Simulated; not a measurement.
# N on a two-dimensional sheet of TeMoS of the 1H type: a line through an energy map, part 2 of 2

How does the energy of N on a two-dimensional sheet of TeMoS of the 1H type (3 atoms of substrate and one adsorbate in a 1 × 1 cell) vary with position of N4 along the long diagonal of the hexagonal surface cell, from above S2, at height of N4 above the plane of S2 = 1.91 Å?

DFT PBE+D3(BJ), scalar-relativistic, plane waves, PAW. Earlier steps stand in the parts before.

## (6) Grid point (3.20 Å, 1.91 Å)

input.yaml

```yaml
crystal:
  lattice:
    - [3.3271967821, 0.0, 0.0]
    - [-1.663598391, 2.8814369367, 0.0]
    - [0.0, 0.0, 20.3896111321]
  atoms:
    - { symbol: Mo, position: [0.0, 0.0, 0.2898906603] }
    - { symbol: S, position: [0.3333333333, 0.6666666667, 0.3624204054] }
    - { symbol: Te, position: [0.3333333333, 0.6666666667, 0.1961783368] }
    - { symbol: "N", position: [0.8888888889, 0.1111111111, 0.4560955612], spin: 3.0 }
basis:
  ecutwfc: 420
kpoints:
  mp_grid: { grid: [9, 9, 1] }
hamiltonian:
  xc: pbe
  dispersion: d3bj
scf:
  occupations: { method: gaussian, width: 0.05 }
output:
  forces: true
  eigenvalues: true
  populations: true
magnetization:
  spin_polarized: true
efield:
  axis: 3
  dipole_correction: true
  ramp_width: 0.04
```

On the command line:

```sh
$ dft run input.yaml --threads 1 --pin off --max-ram 3072MiB --backend cpu --events-out ev --progress --plain --runs-dir out
```

The log of the run, cut to the lines that bear on the results:

```text
[...]
SCF converged after 12 iterations
Magnetization: 3.0000 μB (22.0000 up, 19.0000 down)
Absolute magnetization: 3.0049 μB (∫|ρ↑−ρ↓|, with the PAW one-centre terms)
Spin contamination: 0.0079 ħ² per cell (⟨S²⟩ above its minimum at these occupations)
Per-site moments (μB) at R_I (Å): [(0.1463905545596263, 1.000011504250804), (0.07872070382351574, 1.000011504250804), (0.005492399402109462, 1.117644750808518), (2.362796317674926, 1.053141002400835)]
Free energy (F): -13219.383618 eV
[...]
E sigma→0 (E₀):  -13219.383618 eV
Fermi energy:    1.350110 eV
Dipole field:    D = -0.115395 V/Å  (p = -0.124659 e·Å, saw-weighted, corrected)
Work function:   Φ+ = 5.9139 eV   Φ− = 3.5610 eV
Levels:          The Fermi level and band energies are counted from a zero that moves with the ramp; work functions are not
[...]
--- Forces (eV/Å), atoms counted from 1 ---
  atom   1  Mo     0.03017001    -0.01741866    -0.12909427
  atom   2  S     -0.07484444     0.04321146    -0.26637805
  atom   3  Te     0.01185384    -0.00684382    -0.02177464
  atom   4  N      0.03281333    -0.01894479     0.41727692
[...]
--- Band table (eV; the first three rows and the last of 50) ---
  k-point 0 ↑: bands = ["-60.4800", "-36.4100", "-36.4099", "-36.3237", "-36.3237", "-36.3125", "-34.6673", "-34.4590", "-34.4579", "-14.0763", "-12.8466", "-11.8740", "-5.1247", "-2.4511", "-2.4461", "-2.3321", "-0.9674", "-0.7541", "-0.5542", "-0.4876", "-0.3277", "1.1883", "2.9278", [...]
--- Löwdin populations: 4 sites ---
  site symbol       q [e]    m [muB]
     0     Mo     13.8703     0.1914
     1      S      5.9383     0.0635
     2     Te     15.8627     0.0155
     3      N      5.1070     2.7148
  spilling = 0.005405 (of n_electrons = 41.000000)
```

Run time: 19 s. Hardware: 1 thread of Intel Xeon 6975P-C (Granite Rapids), shared host; peak memory 0.62 GiB.

This gives gap on the mesh 0.33 eV (a mesh can miss band crossings, so it may be none); dipole along +c -0.125 e·Å per cell.

## (7) Point (3.84 Å, 1.91 Å)

input.yaml, as its differences from that of step 6:

```diff
@@ -9,3 +9,3 @@
     - { symbol: Te, position: [0.3333333333, 0.6666666667, 0.1961783368] }
-    - { symbol: "N", position: [0.8888888889, 0.1111111111, 0.4560955612], spin: 3.0 }
+    - { symbol: "N", position: [1.0, 0.0, 0.4560955612], spin: 3.0 }
 basis:
```

On the command line:

```sh
$ dft run input.yaml --threads 1 --pin off --max-ram 3072MiB --backend cpu --events-out ev --progress --plain --runs-dir out
```

The log of the run, cut to the lines that bear on the results:

```text
[...]
SCF converged after 12 iterations
Magnetization: 3.0000 μB (22.0000 up, 19.0000 down)
Absolute magnetization: 3.0050 μB (∫|ρ↑−ρ↓|, with the PAW one-centre terms)
Spin contamination: 0.0066 ħ² per cell (⟨S²⟩ above its minimum at these occupations)
Per-site moments (μB) at R_I (Å): [(0.13126506393302942, 1.0000115043189401), (0.07555390005434, 1.0000115043189401), (0.003916712042115833, 1.117644750869483), (2.4605554809226384, 1.1174243155910377)]
Free energy (F): -13219.409785 eV
[...]
E sigma→0 (E₀):  -13219.409785 eV
Fermi energy:    1.299833 eV
Dipole field:    D = -0.117210 V/Å  (p = -0.126619 e·Å, saw-weighted, corrected)
Work function:   Φ+ = 5.9759 eV   Φ− = 3.5861 eV
Levels:          The Fermi level and band energies are counted from a zero that moves with the ramp; work functions are not
[...]
--- Forces (eV/Å), atoms counted from 1 ---
  atom   1  Mo     0.00000000     0.00000000    -0.16091797
  atom   2  S      0.00000000    -0.00000000    -0.21071665
  atom   3  Te     0.00000000    -0.00000000     0.00141975
  atom   4  N      0.00000000    -0.00000000     0.37025084
[...]
--- Band table (eV; the first three rows and the last of 24) ---
  k-point 0 ↑: bands = ["-60.4930", "-36.4276", "-36.4276", "-36.3412", "-36.3412", "-36.3300", "-34.6776", "-34.4702", "-34.4702", "-13.9795", "-12.8476", "-11.8875", "-5.1122", "-2.4211", "-2.3606", "-2.3606", "-0.8933", "-0.6800", "-0.6800", "-0.3219", "-0.3219", "1.0320", "2.9598", [...]
--- Löwdin populations: 4 sites ---
  site symbol       q [e]    m [muB]
     0     Mo     13.8646     0.1702
     1      S      5.9493     0.0587
     2     Te     15.8629     0.0113
     3      N      5.1039     2.7486
  spilling = 0.005351 (of n_electrons = 41.000000)
```

Wall time 9.4 s (1 thread of Intel Xeon 6975P-C (Granite Rapids), shared host); peak memory 0.55 GiB.

This gives gap on the mesh 0.54 eV (a mesh can miss band crossings, so it may be none); dipole along +c -0.127 e·Å per cell.

## (8) Grid point (4.48 Å, 1.91 Å)

input.yaml, as its differences from that of step 7:

```diff
@@ -9,3 +9,3 @@
     - { symbol: Te, position: [0.3333333333, 0.6666666667, 0.1961783368] }
-    - { symbol: "N", position: [1.0, 0.0, 0.4560955612], spin: 3.0 }
+    - { symbol: "N", position: [1.1111111111, -0.1111111111, 0.4560955612], spin: 3.0 }
 basis:
```

On the command line:

```sh
$ dft run input.yaml --threads 1 --pin off --max-ram 3072MiB --backend cpu --events-out ev --progress --plain --runs-dir out
```

The log of the run, cut to the lines that bear on the results:

```text
Warning: RAYON_NUM_THREADS=1 ignored (pool sized by the plan → 1); use --threads N
[...]
[... 6 set-up lines as earlier in the session ...]
[...]
Crystal: 4 atoms, lattice volume = 195.477 Å³
Basis set: ecut = 420 eV, 3861 PW (Γ), exchange–correlation on 48×48×288 points (8 copies of the dense FFT grid, shifted against one another)
Bands: 27, of which v1, the nominal top of the filled ones, is band 21 counted from 1 (20 counted from 0)
Symmetry: 2 space group operations
k-points: 25 of 81 (time reversal used)
[...]
Free energy (F): -13219.370705 eV
[...]
E sigma→0 (E₀):  -13219.370341 eV
Entropy (-TS):   -0.000726 eV (-0.182 meV/atom)
Fermi energy:    1.423147 eV
Dipole field:    D = -0.116416 V/Å  (p = -0.125761 e·Å, saw-weighted, corrected)
Work function:   Φ+ = 5.8740 eV   Φ− = 3.5004 eV
Levels:          The Fermi level and band energies are counted from a zero that moves with the ramp; work functions are not
[...]
--- Forces (eV/Å), atoms counted from 1 ---
  atom   1  Mo     0.06200139    -0.03579652    -0.05553101
  atom   2  S      0.01181315    -0.00682033    -0.15530908
  atom   3  Te    -0.01682306     0.00971280    -0.06894216
  atom   4  N     -0.05698105     0.03289802     0.27977472
[...]
--- Band table (eV; the first three rows and the last of 50) ---
[... band rows left out ...]
[...]
--- Löwdin populations: 4 sites ---
  site symbol       q [e]    m [muB]
     0     Mo     13.8800     0.2455
     1      S      5.9109     0.0765
     2     Te     15.8616     0.0225
     3      N      5.1201     2.6240
  spilling = 0.005547 (of n_electrons = 41.000000)
```

Run time: 19 s. Hardware: 1 thread of Intel Xeon 6975P-C (Granite Rapids), shared host; peak memory 0.61 GiB.

From the log: work function 5.87 eV (top face), 3.50 eV (bottom face); gap on the mesh 0.07 eV, too small against the smearing to count; dipole along +c -0.126 e·Å per cell.

## (9) The run at (5.12 Å, 1.91 Å)

input.yaml, as its differences from that of step 8:

```diff
@@ -9,3 +9,3 @@
     - { symbol: Te, position: [0.3333333333, 0.6666666667, 0.1961783368] }
-    - { symbol: "N", position: [1.1111111111, -0.1111111111, 0.4560955612], spin: 3.0 }
+    - { symbol: "N", position: [1.2222222222, -0.2222222222, 0.4560955612], spin: 3.0 }
 basis:
```

On the command line:

```sh
$ dft run input.yaml --threads 1 --pin off --max-ram 3072MiB --backend cpu --events-out ev --progress --plain --runs-dir out
```

The log of the run, cut to the lines that bear on the results:

```text
Warning: RAYON_NUM_THREADS=1 ignored (pool sized by the plan → 1); use --threads N
[...]
[... 6 set-up lines as earlier in the session ...]
[...]
Crystal: 4 atoms, lattice volume = 195.477 Å³
Basis set: ecut = 420 eV, 3861 PW (Γ), exchange–correlation on 48×48×288 points (8 copies of the dense FFT grid, shifted against one another)
Bands: 27, of which v1, the nominal top of the filled ones, is band 21 counted from 1 (20 counted from 0)
[... 1 set-up line as earlier in the session ...]
k-points: 25 of 81 (time reversal used)
[...]
Free energy (F): -13219.610697 eV
[...]
E sigma→0 (E₀):  -13219.608664 eV
Entropy (-TS):   -0.004067 eV (-1.017 meV/atom)
Fermi energy:    1.022140 eV
Dipole field:    D = -0.138758 V/Å  (p = -0.149897 e·Å, saw-weighted, corrected)
Work function:   Φ+ = 6.6120 eV   Φ− = 3.7828 eV
Levels:          The Fermi level and band energies are counted from a zero that moves with the ramp; work functions are not
[...]
--- Forces (eV/Å), atoms counted from 1 ---
  atom   1  Mo    -0.01204207     0.00695249     0.85287822
  atom   2  S     -0.81359416     0.46972881     2.02956398
  atom   3  Te     0.01987585    -0.01147533    -0.48747800
  atom   4  N      0.80575598    -0.46520343    -2.39493622
[...]
--- Band table (eV; the first three rows and the last of 50) ---
[... band rows left out ...]
[...]
--- Löwdin populations: 4 sites ---
  site symbol       q [e]    m [muB]
     0     Mo     13.9328     0.1337
     1      S      5.7141    -0.0444
     2     Te     15.8637     0.0288
     3      N      5.2243     1.6669
  spilling = 0.006465 (of n_electrons = 41.000000)
```

Wall time 20 s (1 thread of Intel Xeon 6975P-C (Granite Rapids), shared host); peak memory 0.62 GiB.

This gives work function 6.61 eV (top face), 3.78 eV (bottom face); dipole along +c -0.150 e·Å per cell.

## (10) Results

This closing draws on all 2 parts.

```
position of N4 along the long diagonal of the hexagonal surface cell, from above S2 (Å)  step  energy (eV)  slope (eV per Å)  band gap on the k-mesh (eV)  magnetic moment (μB per cell)  dipole moment (e·Å)
                                                                                   0.00     3         0.00              0.00                         0.00                           1.27               −0.173
                                                                                   0.64     4         0.41              0.99                         0.00                           1.73               −0.151
                                                                                   1.28     –         0.61             −0.07                         0.06                           2.99               −0.119
                                                                                   1.92     –         0.58              0.00                         0.38                           3.00               −0.111
                                                                                   2.56     5         0.61              0.07                         0.23                           3.00               −0.117
                                                                                   3.20     6         0.63             −0.04                         0.33                           3.00               −0.125
                                                                                   3.84     7         0.60              0.00                         0.54                           3.00               −0.127
                                                                                   4.48     8         0.64              0.07                         0.07                           2.99               −0.126
                                                                                   5.12     9         0.40             −0.93                         0.00                           1.80               −0.150
```

Energies count from the lowest point of the line. Rows without a step come from runs not printed here or follow by symmetry. Slopes come from the forces (and the stress, where the cell changes), not from differences of energies.

Along the line the energy is lowest at 0.00 Å. The line crosses 3 dips; the next, at 1.92 Å, lies 0.58 eV higher. The highest point computed, at 4.48 Å, lies 0.64 eV above the lowest. The gap on the mesh reads zero on part of the line; semilocal functionals close small gaps early. This is one cut through a surface in two coordinates; the map's lowest point lies off it. Between some neighbouring points the energy changes steeply, from close contacts of the rigid frames or a change of state; the map doesn't tell which. The host is rigid and the atom is kept to this plane, so wells and barriers of the map are not those of diffusion. The gap on the mesh closes on part of the grid. Spin-orbit coupling is left out, which matters for the bands of Te.
